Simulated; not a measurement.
# LuScAs2: how the settings move a single-point run

Aim: see which settings change the result for LuScAs2, by how much, and at what cost. The cell is built on a prototype (ordering on rocksalt) and needn't be the phase found in nature.

Method: reference: DFT, r2SCAN, plane waves, PAW.

1 further run of the same task is left out (for a known fault of the program).

### Step 1. Starting point

It takes space group R-3m (No. 166, trigonal). Conventional cell: a = 3.945 Å, b = 3.945 Å, c = 19.301 Å, α = 90.00°, β = 90.00°, γ = 120.00°. Sc (site symmetry -3m) is surrounded by 6 As at 2.76 Å. Lu (site symmetry -3m) is surrounded by 6 As at 2.82 Å. Around As (site symmetry 3m) lie 3 Sc at 2.76 Å and 3 Lu at 2.82 Å.

Structure file:

```
Sc Lu As
1.0
     1.97265    1.13891    6.43352
    -1.97265    1.13891    6.43352
     0.00000   -2.27782    6.43352
Sc Lu As
1 1 2
Direct
  0.00000 0.00000 0.00000
  0.50000 0.50000 0.50000
  0.25287 0.25287 0.25287
  0.74713 0.74713 0.74713
```

### Step 2. Baseline

The input, input.yaml:

```yaml
crystal:
  lattice:
    - [1.9726542487, 1.1389124615, 6.4335176529]
    - [-1.9726542487, 1.1389124615, 6.4335176529]
    - [0.0, -2.277824923, 6.4335176529]
  atoms:
    - { symbol: Sc, position: [1.0, 0.0, 0.0] }
    - { symbol: Lu, position: [0.5, 0.5, 0.5] }
    - { symbol: As, position: [0.2528735518, 0.2528735518, 0.2528735518] }
    - { symbol: As, position: [0.7471264482, 0.7471264482, 0.7471264482] }
kpoints:
  mp_grid: { grid: [6, 6, 6] }
hamiltonian:
  xc: r2scan
scf:
  occupations: { method: fermi_dirac, width: 0.02 }
  n_extra_bands: 5
output:
  forces: true
  stress: true
  eigenvalues: true
```

On the command line:

```
$ dft run input.yaml --threads 4 --pin off --max-ram 3686MiB --backend cpu --events-out ev --progress --plain --runs-dir out
```

### Step 3. Changed: dispersion rvv10

Changes to input.yaml since step 2:

```diff
@@ -14,2 +14,3 @@
   xc: r2scan
+  dispersion: rvv10
 scf:
```

### Step 4. Variant: occupations.method gaussian, occupations.width 0.2

Changes to input.yaml since step 2:

```diff
@@ -15,3 +15,3 @@
 scf:
-  occupations: { method: fermi_dirac, width: 0.02 }
+  occupations: { method: gaussian, width: 0.2 }
   n_extra_bands: 5
```

### Step 5. Variant: dispersion d3bj

Changes to input.yaml since step 2:

```diff
@@ -14,2 +14,3 @@
   xc: r2scan
+  dispersion: d3bj
 scf:
```

### Step 6. Changed: preconditioner none

Changes to input.yaml since step 2:

```diff
@@ -17,2 +17,3 @@
   n_extra_bands: 5
+  mixing: { preconditioner: none }
 output:
```

### Step 7. Variant: preconditioner resta

Changes to input.yaml since step 2:

```diff
@@ -17,2 +17,3 @@
   n_extra_bands: 5
+  mixing: { preconditioner: resta }
 output:
```

### Step 8. Changing settings: xc_grid 3

Changes to input.yaml since step 2:

```diff
@@ -21 +21,3 @@
   eigenvalues: true
+basis:
+  xc_grid: 3
```

**Question.** What will these runs give? Wanted: for each run, ending; energy change; pressure; gap; force.

As calculated:

```tsv
run	ending	energy change	pressure (GPa)	gap (eV)	force (eV/Å)	cycles	time
reference	converged	0	-0.1	0.00	0.00	10	1.9 s
1: dispersion rvv10	converged	+1.49 eV/atom (offset of the dispersion model)	-1.0	0.00	0.00	9	4 s
2: occupations.method gaussian, occupations.width 0.2	converged	-0.2 meV/atom (σ→0)	0.0	0.00	0.00	9	1.8 s
3: dispersion d3bj	converged	-207.1 meV/atom (offset of the dispersion model)	-1.6	0.00	0.00	10	1.9 s
4: preconditioner none	converged	0.0 meV/atom	-0.1	0.00	0.00	9	1.9 s
5: preconditioner resta	converged	0.0 meV/atom	-0.1	0.00	0.00	9	1.9 s
6: xc_grid 3	converged	0.0 meV/atom	-0.1	0.00	0.00	10	1.8 s
```

Residual by cycle in the longest SCF loop of each run; runs are numbered as in the table. The quantity is the density residual dr2, in eV.

```tsv
cycle	reference	run 1	run 2	run 3	run 4	run 5	run 6
1	0.192	0.185	0.193	0.192	0.192	0.192	0.192
2	0.0373	0.0438	0.0383	0.0373	0.313	0.0373	0.0373
3	0.0168	0.013	0.0135	0.0168	0.0374	0.00795	0.0168
4	0.00495	0.00339	0.00352	0.00495	0.00191	0.00296	0.00495
5	4.2e-4	1.4e-4	8.2e-5	4.2e-4	1.5e-4	0.0017	4.2e-4
6	4.6e-5	1.5e-5	2.0e-5	4.6e-5	1.1e-5	2.1e-4	4.6e-5
7	5.8e-6	1.1e-6	9.3e-7	5.8e-6	6.5e-7	1.0e-5	5.8e-6
8	9.1e-7	1.2e-7	1.4e-7	9.1e-7	1.2e-7	1.9e-7	9.1e-7
9	1.6e-7	1.6e-8	9.5e-9	1.6e-7	4.3e-9	4.2e-8	1.6e-7
10	1.2e-8	-	-	1.2e-8	-	-	1.2e-8
```

**Reading.** The pressure spans -1.6 to 0.0 GPa over the reference and the converged variants. Of the variants the dearest is «dispersion rvv10» (4 s), the cheapest «xc_grid 3» (1.8 s), on a shared host.

Time and hardware: 7 timed runs behind this (inputs of 4 atoms) took 1.8 to 4 s of wall time each (median 1.9 s), on 4 threads of AMD EPYC 9R45 (Zen 5). Of these: r2SCAN single point, 1.9 s. The machines were shared, so the times are rough. The program was a development build.
